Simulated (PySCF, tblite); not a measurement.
# C4H12OSeSi2: geometry, infrared bands and NMR shifts

Aim: predict the infrared bands and NMR shifts of C4H12OSeSi2 (`C=C(OC)C([SiH3])([SiH3])[SeH]`).

Programs: tblite 0.8.0 and PySCF 2.14.0, with density-fitted response routines of our own. Each step states its level of theory. These are calculated values for one molecule in the gas phase, unless marked as measured. Atoms are numbered from 0 throughout.

## (1) Starting geometry

20 atoms, charge 0, multiplicity 1; geometry from: force field or distance geometry start.

Bonds of the start (Å): C0–C1 1.35, C1–O2 1.37, O2–C3 1.41, C1–C4 1.46, C4–Si5 1.88, C4–Si6 1.85, C4–Se7 1.93, C0–H8 1.09, C0–H9 1.07, C3–H10 1.11, C3–H11 1.10, C3–H12 1.11, Si5–H13 1.48, Si5–H14 1.47, Si5–H15 1.45, Si6–H16 1.47, Si6–H17 1.49, Si6–H18 1.47, Se7–H19 1.52.

## (2) Optimising the geometry with GFN2-xTB

The job: settings as JSON, then the geometry in Å.

```
{"job": {"kind": "relax", "xc": "GFN2-xTB", "basis": "xTB"}, "charge": 0, "multiplicity": 1}
C      0.910600    -1.759300     0.734700
C      0.556700    -0.476600     0.486200
O      1.537900     0.468100     0.664600
C      2.614700     0.657300    -0.233500
C     -0.830500    -0.240600     0.084000
Si    -1.533300     0.903300     1.400100
Si    -1.036000     0.576600    -1.564200
Se    -1.911600    -1.842700     0.118300
H      0.193600    -2.570500     0.627000
H      1.910600    -1.991700     1.051800
H      3.270200     1.485600     0.114400
H      2.244700     0.966300    -1.224800
H      3.265200    -0.239100    -0.272700
H     -0.659800     2.101000     1.358300
H     -1.393300     0.179700     2.670800
H     -2.911000     1.181900     1.031800
H      0.004200     1.587300    -1.826300
H     -2.315600     1.331300    -1.550700
H     -1.076900    -0.473000    -2.597300
H     -2.845400    -1.834300    -1.075600
```

Launch:

```console
> OMP_NUM_THREADS=1 python probes_run.py task.json out
```

One launch serves the whole session: the jobs run in the order shown.

What it wrote:

```text
step      E/eV     max force
  0    -688.45353    3.857
  1    -688.68839    2.704
  2    -688.84100    0.904
  3    -688.90789    0.727
  4    -688.99012    0.552
  5    -689.03702    0.621
  6    -689.10245    0.720
  7    -689.15371    0.543
  8    -689.18866    0.436
  9    -689.20860    0.369
 10    -689.22932    0.362
 11    -689.24353    0.318
 12    -689.25341    0.205
 13    -689.26063    0.197
 14    -689.26726    0.286
 15    -689.27481    0.271
 16    -689.28198    0.228
 17    -689.28753    0.166
 18    -689.29211    0.206
 19    -689.29711    0.268
 20    -689.30308    0.238
 21    -689.30898    0.187
 22    -689.31327    0.125
 23    -689.31636    0.146
 24    -689.31936    0.135
 25    -689.32274    0.172
 26    -689.32657    0.167
 27    -689.33056    0.168
 28    -689.33439    0.164
 29    -689.33819    0.174
 30    -689.34244    0.200
 31    -689.34710    0.230
 32    -689.35167    0.192
 33    -689.35593    0.159
 34    -689.35991    0.175
 35    -689.36452    0.189
 36    -689.37100    0.264
 37    -689.37914    0.302
 38    -689.38676    0.212
 39    -689.38783    0.388
 40    -689.39609    0.231
 41    -689.40034    0.149
 42    -689.41120    0.256
 43    -689.41831    0.385
 44    -689.42720    0.350
 45    -689.43737    0.321
 46    -689.44636    0.226
 47    -689.45038    0.272
 48    -689.45759    0.154
 49    -689.46175    0.119
 50    -689.46651    0.138
 51    -689.46954    0.123
 52    -689.47335    0.132
 53    -689.47652    0.129
 54    -689.47916    0.126
 55    -689.48179    0.132
 56    -689.48536    0.131
 57    -689.48911    0.133
 58    -689.49255    0.134
 59    -689.49592    0.158
 60    -689.49994    0.176
 61    -689.50482    0.172
 62    -689.51048    0.195
 63    -689.51679    0.224
 64    -689.52414    0.213
 65    -689.51594    0.623
 66    -689.53611    0.173
 67    -689.54119    0.128
 68    -689.54819    0.237
 69    -689.55162    0.117
 70    -689.55395    0.108
 71    -689.56397    0.137
 72    -689.56676    0.138
 73    -689.57092    0.122
 74    -689.57235    0.095
 75    -689.57366    0.080
 76    -689.57471    0.083
 77    -689.57594    0.072
 78    -689.57689    0.056
 79    -689.57751    0.066
 80    -689.57800    0.060
 81    -689.57854    0.056
 82    -689.57950    0.051
 83    -689.58018    0.058
 84    -689.58101    0.059
 85    -689.58156    0.077
 86    -689.58212    0.076
 87    -689.58273    0.055
 88    -689.58333    0.043
 89    -689.58368    0.031
 90    -689.58386    0.031
 91    -689.58401    0.030
 92    -689.58421    0.030
 93    -689.58445    0.035
 94    -689.58466    0.032
 95    -689.58485    0.029
 96    -689.58504    0.028
 97    -689.58527    0.032
 98    -689.58550    0.036
 99    -689.58569    0.029
100    -689.58584    0.027
101    -689.58601    0.026
102    -689.58621    0.030
103    -689.58637    0.028
104    -689.58648    0.029
105    -689.58658    0.027
106    -689.58674    0.031
107    -689.58700    0.042
108    -689.58726    0.043
109    -689.58746    0.036
110    -689.58762    0.029
111    -689.58782    0.034
112    -689.58810    0.041
113    -689.58842    0.044
114    -689.58871    0.037
115    -689.58898    0.041
116    -689.58926    0.040
117    -689.58953    0.032
118    -689.58976    0.033
119    -689.58997    0.035
120    -689.59020    0.047
121    -689.59053    0.051
122    -689.59089    0.053
123    -689.59127    0.038
124    -689.59162    0.047
125    -689.59195    0.047
126    -689.59226    0.053
127    -689.59256    0.059
128    -689.59286    0.046
129    -689.59319    0.046
130    -689.59354    0.053
131    -689.59390    0.038
132    -689.59420    0.042
133    -689.59449    0.034
134    -689.59481    0.044
135    -689.59532    0.061
136    -689.59589    0.086
137    -689.59678    0.095
138    -689.59746    0.065
139    -689.59804    0.100
140    -689.59845    0.085
141    -689.59893    0.068
142    -689.59976    0.050
143    -689.60046    0.066
144    -689.60097    0.056
145    -689.60126    0.033
146    -689.60144    0.032
147    -689.60171    0.040
148    -689.60215    0.056
149    -689.60288    0.065
150    -689.60384    0.066
151    -689.60487    0.088
152    -689.60558    0.093
153    -689.60643    0.074
154    -689.60710    0.063
155    -689.60800    0.047
156    -689.60842    0.047
157    -689.60894    0.047
158    -689.60949    0.056
159    -689.61029    0.081
160    -689.61125    0.070
161    -689.61238    0.077
162    -689.61342    0.064
163    -689.61416    0.059
164    -689.61457    0.046
165    -689.61489    0.045
166    -689.61528    0.042
167    -689.61564    0.041
168    -689.61593    0.041
169    -689.61615    0.038
170    -689.61636    0.050
171    -689.61658    0.039
172    -689.61680    0.038
173    -689.61699    0.034
174    -689.61717    0.033
175    -689.61738    0.047
176    -689.61759    0.042
177    -689.61775    0.027
178    -689.61787    0.024
179    -689.61800    0.021
180    -689.61815    0.022
181    -689.61828    0.020
182    -689.61837    0.021
183    -689.61843    0.020
184    -689.61848    0.015
185    -689.61853    0.018
186    -689.61859    0.018
187    -689.61866    0.024
188    -689.61873    0.027
189    -689.61880    0.020
190    -689.61885    0.015
191    -689.61889    0.016
192    -689.61894    0.023
193    -689.61903    0.030
194    -689.61916    0.032
195    -689.61930    0.025
196    -689.61938    0.015
197    -689.61944    0.019
198    -689.61948    0.020
199    -689.61953    0.019
200    -689.61957    0.014
201    -689.61959    0.010
```

Relaxation path: (not every step is listed)

```csv
step,energy from step 0 (eV),largest force (eV/Å)
0,0.0000,3.8565
1,-0.2349,2.7039
2,-0.3875,0.9036
3,-0.4544,0.7268
4,-0.5366,0.5516
5,-0.5835,0.6211
6,-0.6489,0.7201
7,-0.7002,0.5427
8,-0.7351,0.4364
26,-0.8730,0.1671
44,-0.9737,0.3501
62,-1.0570,0.1953
80,-1.1245,0.0603
98,-1.1320,0.0358
116,-1.1357,0.0400
134,-1.1413,0.0445
152,-1.1521,0.0928
170,-1.1628,0.0501
188,-1.1652,0.0271
196,-1.1658,0.0154
197,-1.1659,0.0186
198,-1.1659,0.0197
199,-1.1660,0.0194
200,-1.1660,0.0144
201,-1.1661,0.0097
```

Close pairs (by a distance rule), those that changed most:

```csv
bond,before (Å),after (Å),change (Å)
C4–Se7,1.933,2.001,+0.068
Se7–H19,1.516,1.449,-0.066
C4–Si6,1.851,1.917,+0.065
C4–Si5,1.880,1.911,+0.031
C0–C1,1.354,1.328,-0.026
C3–H10,1.112,1.089,-0.024
C1–C4,1.463,1.485,+0.021
Si5–H13,1.483,1.463,-0.020
```

The next job starts from the end point, and lists it.

## (3) Infrared spectrum with GFN2-xTB

The job: settings as JSON, then the geometry in Å.

```
{"job": {"kind": "ir", "xc": "GFN2-xTB", "basis": "xTB"}, "charge": 0, "multiplicity": 1}
C      1.036689    -1.531708     0.860431
C      0.537250    -0.504054     0.183918
O      1.264118     0.470995    -0.446681
C      2.668219     0.407138    -0.406001
C     -0.900113    -0.191797    -0.017633
Si    -1.593699     0.649288     1.552387
Si    -1.002393     0.841423    -1.628556
Se    -1.899495    -1.907980    -0.259348
H      0.370384    -2.237258     1.327008
H      2.088735    -1.715978     0.977406
H      3.025542     1.260613    -0.979495
H      3.036431    -0.518066    -0.859729
H      3.036026     0.476484     0.622607
H     -0.806086     1.854653     1.811784
H     -1.475172    -0.292539     2.664000
H     -2.996421     0.985245     1.304689
H     -0.511546     2.195914    -1.403938
H     -2.434210     0.911088    -1.959608
H     -0.303880     0.135603    -2.697937
H     -3.145527    -1.278386    -0.648337
```

What it wrote:

```text
mode    cm-1     km/mol
  1      33.6      0.40
  2      88.7      1.92
  3     113.0      2.81
  4     121.1      0.79
  5     132.2      1.37
  6     143.8      0.50
  7     164.5      6.50
  8     184.1      5.05
  9     192.5      7.22
 10     218.9      0.07
 11     244.8      0.38
 12     270.6      3.31
 13     336.3      1.39
 14     385.4      8.32
 15     507.1     33.95
 16     522.1     17.04
 17     527.3      4.21
 18     543.3     32.17
 19     570.0     14.67
 20     609.5     35.43
 21     675.5     23.39
 22     693.2     11.79
 23     745.2    172.01
 24     752.5    150.90
 25     763.7     77.22
 26     772.6    143.02
 27     783.4    454.79
 28     800.1     18.23
 29     809.5    160.40
 30     823.0    329.27
 31     885.7     63.30
 32     908.3    116.84
 33     982.6     40.25
 34    1083.4     22.11
 35    1121.2      1.70
 36    1159.0      8.95
 37    1224.9    163.12
 38    1388.5      0.74
 39    1408.3      0.31
 40    1464.7      4.71
 41    1484.3      5.71
 42    1697.4    117.20
 43    2024.1    325.34
 44    2201.0    252.23
 45    2265.1    270.92
 46    2268.4    286.05
 47    2282.7    203.59
 48    2299.5    219.79
 49    2310.1    427.23
 50    2938.0     30.63
 51    2952.5     26.27
 52    3029.1     13.05
 53    3105.9     13.09
 54    3143.6     42.83
```

Hardware: 1 thread of Arm Neoverse V1, shared host.

The strongest bands and the atoms that carry them (share of the mass-weighted mode):

```csv
cm⁻¹,km/mol,atoms
783,454.8,"H14 28 %, H15 26 %, H13 18 %"
823,329.3,"H16 45 %, H17 44 %"
2024,325.3,H19 98 %
2201,252.2,H17 94 %
2265,270.9,H15 93 %
2268,286.1,H13 89 %
2300,219.8,H18 93 %
2310,427.2,H16 91 %
```

## (4) NMR shieldings: PBE0/pcSseg-1

Settings changed since step 3:

```diff
@@ -1,2 +1,2 @@
-{"job": {"kind": "ir", "xc": "GFN2-xTB", "basis": "xTB"}, "charge": 0, "multiplicity": 1}
+{"job": {"kind": "nmr", "xc": "PBE0", "basis": "pcSseg-1"}, "charge": 0, "multiplicity": 1}
 C      1.036689    -1.531708     0.860431
```

Method: GIAO PBE0/pcSseg-1 NMR shielding, non-relativistic, gas phase.

What it wrote:

```text
coarse grid: 75720 points
cycle   1  E = -3214.1848839361  dE = -2.342e-01  |g| = 8.332e-01  |ddm| = 4.189e+00
cycle   2  E = -3214.1595507786  dE =  2.533e-02  |g| = 7.539e-01  |ddm| = 9.760e-01
cycle   3  E = -3214.2417910029  dE = -8.224e-02  |g| = 2.110e-01  |ddm| = 7.037e-01
cycle   4  E = -3214.2490668224  dE = -7.276e-03  |g| = 5.813e-02  |ddm| = 1.756e-01
cycle   5  E = -3214.2496188945  dE = -5.521e-04  |g| = 2.108e-02  |ddm| = 6.503e-02
cycle   6  E = -3214.2497242323  dE = -1.053e-04  |g| = 4.333e-03  |ddm| = 2.079e-02
cycle   7  E = -3214.2497276537  dE = -3.421e-06  |g| = 1.755e-03  |ddm| = 6.382e-03
final grid: 157432 points
cycle   8  E = -3214.2496757612  dE =  1.692e-06  |g| = 3.098e-03  |ddm| = 6.168e-03
cycle   9  E = -3214.2496695296  dE =  6.232e-06  |g| = 5.751e-03  |ddm| = 9.800e-03
cycle  10  E = -3214.2496783591  dE = -8.830e-06  |g| = 3.897e-04  |ddm| = 6.236e-03
cycle  11  E = -3214.2496783976  dE = -3.847e-08  |g| = 6.296e-05  |ddm| = 4.009e-04
cycle  12  E = -3214.2496783983  dE = -7.381e-10  |g| = 1.308e-05  |ddm| = 6.734e-05
converged SCF energy = -3214.2496783983

GIAO shielding tensors (ppm)
atom      isotropic    diamagn.    paramagn.     s11        s22        s33       span
  0 C      102.094     257.393    -155.299     14.471    114.657    177.154    162.683
  1 C       13.953     256.533    -242.580    -92.715     39.972     94.602    187.318
  2 O      200.025     404.034    -204.008    101.841    239.918    258.318    156.477
  3 C      131.010     243.824    -112.814     99.349    112.258    181.425     82.076
  4 C      166.521     255.559     -89.038    130.946    168.902    199.716     68.770
  5 Si     395.889     880.409    -484.520    336.693    386.461    464.512    127.819
  6 Si     405.293     880.403    -475.110    368.764    379.583    467.532     98.768
  7 Se    1666.199    2999.316   -1333.118   1263.912   1437.132   2297.554   1033.642
  8 H       27.307      33.131      -5.824     23.301     25.648     32.972      9.671
  9 H       27.517      32.198      -4.681     24.587     25.397     32.567      7.980
 10 H       27.675      28.895      -1.220     23.356     25.685     33.985     10.628
 11 H       28.198      29.345      -1.147     24.650     25.480     34.463      9.813
 12 H       28.097      29.602      -1.504     24.410     25.312     34.570     10.160
 13 H       27.197      29.861      -2.665     22.702     25.576     33.312     10.610
 14 H       27.502      29.828      -2.326     24.069     26.291     32.148      8.079
 15 H       27.531      30.304      -2.773     23.927     25.428     33.237      9.310
 16 H       27.167      30.458      -3.291     23.229     25.277     32.994      9.765
 17 H       28.012      30.907      -2.895     23.866     26.978     33.194      9.328
 18 H       27.503      29.867      -2.364     24.513     25.659     32.338      7.825
 19 H       28.892      31.871      -2.978     19.568     25.872     41.238     21.670
```

It took 71 s on 1 thread of Arm Neoverse V1, shared host; peak memory 1.1 GiB.

The references, computed at this level on geometries of the same kind, shield at (ppm): ¹H TMS 31.72, ¹³C TMS 186.9, ²⁹Si TMS 349.2, ¹⁷O H2O 336.1, ⁷⁷Se Me2Se 1758. Their shielding less the atom's gives the shift. The references are single molecules in the gas phase, so shifts against H2O, NH3, PH3, H3PO4 or CFCl3 are not on the usual liquid scales and can be off by tens of ppm. Atoms listed in one row are averaged.

```csv
atoms,environment,σ (ppm),δ (ppm)
C1,alkene carbon bearing oxygen,14.0,173.0
C0,β carbon of an enol-ether or enamine type C=C,102.1,84.8
C3,methyl carbon bonded to O,131.0,55.9
C4,allylic fully substituted sp3 carbon bonded to Se and 2 Si,166.5,20.4
H8,hydrogen on a β carbon of an enol-ether or enamine type C=C,27.31,4.41
"H13, H14, H15, H16, H17, H18",hydrogen on a silicon bonded to C,27.49,4.23
H9,hydrogen on a β carbon of an enol-ether or enamine type C=C,27.52,4.20
"H10, H11, H12",hydrogen on a methyl carbon bonded to O,27.99,3.73
H19,hydrogen on a selenium bonded to C,28.89,2.82
O2,ether oxygen,200.0,136.1
"Si5, Si6","silicon bonded to C, 3 H",400.6,-51.4
Se7,"selenium bonded to C, H",1666,92
```

The run also stored atomic charges by several schemes (e):

```csv
atoms,Mulliken,IAO,Hirshfeld,ESP fit
C0,-0.16,-0.44,-0.16,-0.70
C1,0.21,0.21,0.07,0.70
O2,-0.52,-0.33,-0.07,-0.16
C3,-0.03,-0.21,-0.03,-0.24
C4,-0.95,-0.60,-0.17,-0.90
"Si5, Si6",0.61,0.61,0.27,0.35
Se7,-0.06,0.03,0.03,-0.12
```

Mayer bond orders: C0–C1 1.87, C1–O2 0.97, O2–C3 0.90, C1–C4 0.92, C4–Si5 0.80, C4–Si6 0.79, C4–Se7 1.03.

The fields below are evaluated on a grid from the run's orbitals.

Frontier orbitals at PBE0/pcSseg-1, with the share of their density that lies nearest to each atom:

```csv
orbital,energy (eV),lies on
HOMO,-6.44,Se7 60 %; C4 9 %; H19 8 %
LUMO,-0.45,Se7 37 %; C4 18 %; H19 9 %
```

ELF in a plane through or near 5 of the atoms.

Ten even steps from '0' (0.00) to '9' (1.00):
```
0000000000000000000000000000
0000000000000000000000000000
0000000000000000022000000000
0000000000000003999930000000
0000000000000006999960000000
0000000000220006999950000000
0000000000241004999831100000
0000269710021001123178873000
0000899980001003177299997000
0000799980121003411699998000
0000137842674001332499994000
0000147742786000110024430000
0001899960351024310000000000
0001899960000799961000000000
0000379930004999971110000000
0000000000007999961000000000
0000000000004899820000000000
0000000000000122100000000000
0000000000000000000000000000
0000000000000000000000000000
```
The map spans 11.4 Å across and 10.0 Å up, centred on the molecule. Atoms in the plane (x, y in Å): Si5 (1.7, 0.9), H12 (-3.0, 0.4), H14 (1.6, 2.3), H15 (3.1, 0.5), H16 (0.5, -2.4).

On the surface of density 0.002 e/bohr³ the electrostatic potential runs from -0.87 V near Se7 to 1.04 V near H10.

## (5) Outcome

| quantity | value |
| --- | --- |
| strongest single infrared mode (GFN2-xTB) | 783 cm⁻¹, 455 km/mol |
| zero-point energy (GFN2-xTB) | 84.6 kcal/mol |
| ¹³C shifts against TMS (PBE0/pcSseg-1) | 173.0, 84.8, 55.9, 20.4 ppm |
| ¹H shifts against TMS (PBE0/pcSseg-1, means over atoms taken as alike) | 4.41, 4.23, 4.20, 3.73, 2.82 ppm |
| ¹⁷O shifts against H2O (PBE0/pcSseg-1) | 136.1 ppm |
| ²⁹Si shifts against TMS (PBE0/pcSseg-1, means over atoms taken as alike) | -51.4 ppm |
| ⁷⁷Se shifts against Me2Se (PBE0/pcSseg-1) | 92 ppm |
| surface potential, least and greatest | -0.87 V and 1.04 V |

**Reading.** Relaxing lowered the energy by 1.166 eV in 201 steps; the close pair that moved most is C4–Se7, from 1.933 to 2.001 Å. No mode is imaginary among the 54: a minimum at this level. The strongest single mode, at 783 cm⁻¹, is carried by H14, H15, H13. GFN2-xTB is a fitted tight-binding method: band positions and strengths are rough. Its intensities can rank the bands wrongly. C1 (alkene carbon bearing oxygen) lies farthest downfield among carbon, at 173.0 ppm; an sp2 carbon further deshielded by the attached heteroatom. At PBE0/pcSseg-1: The largest span, 1034 ppm, is at Se7, where the paramagnetic term is -1333 ppm. By nearest atom (PBE0/pcSseg-1), the HOMO sits on Se7 60 %; C4 9 % and the LUMO on Se7 37 %; C4 18 %. Spin-orbit coupling is left out, which matters for shieldings and couplings at and beside the heavy atoms.
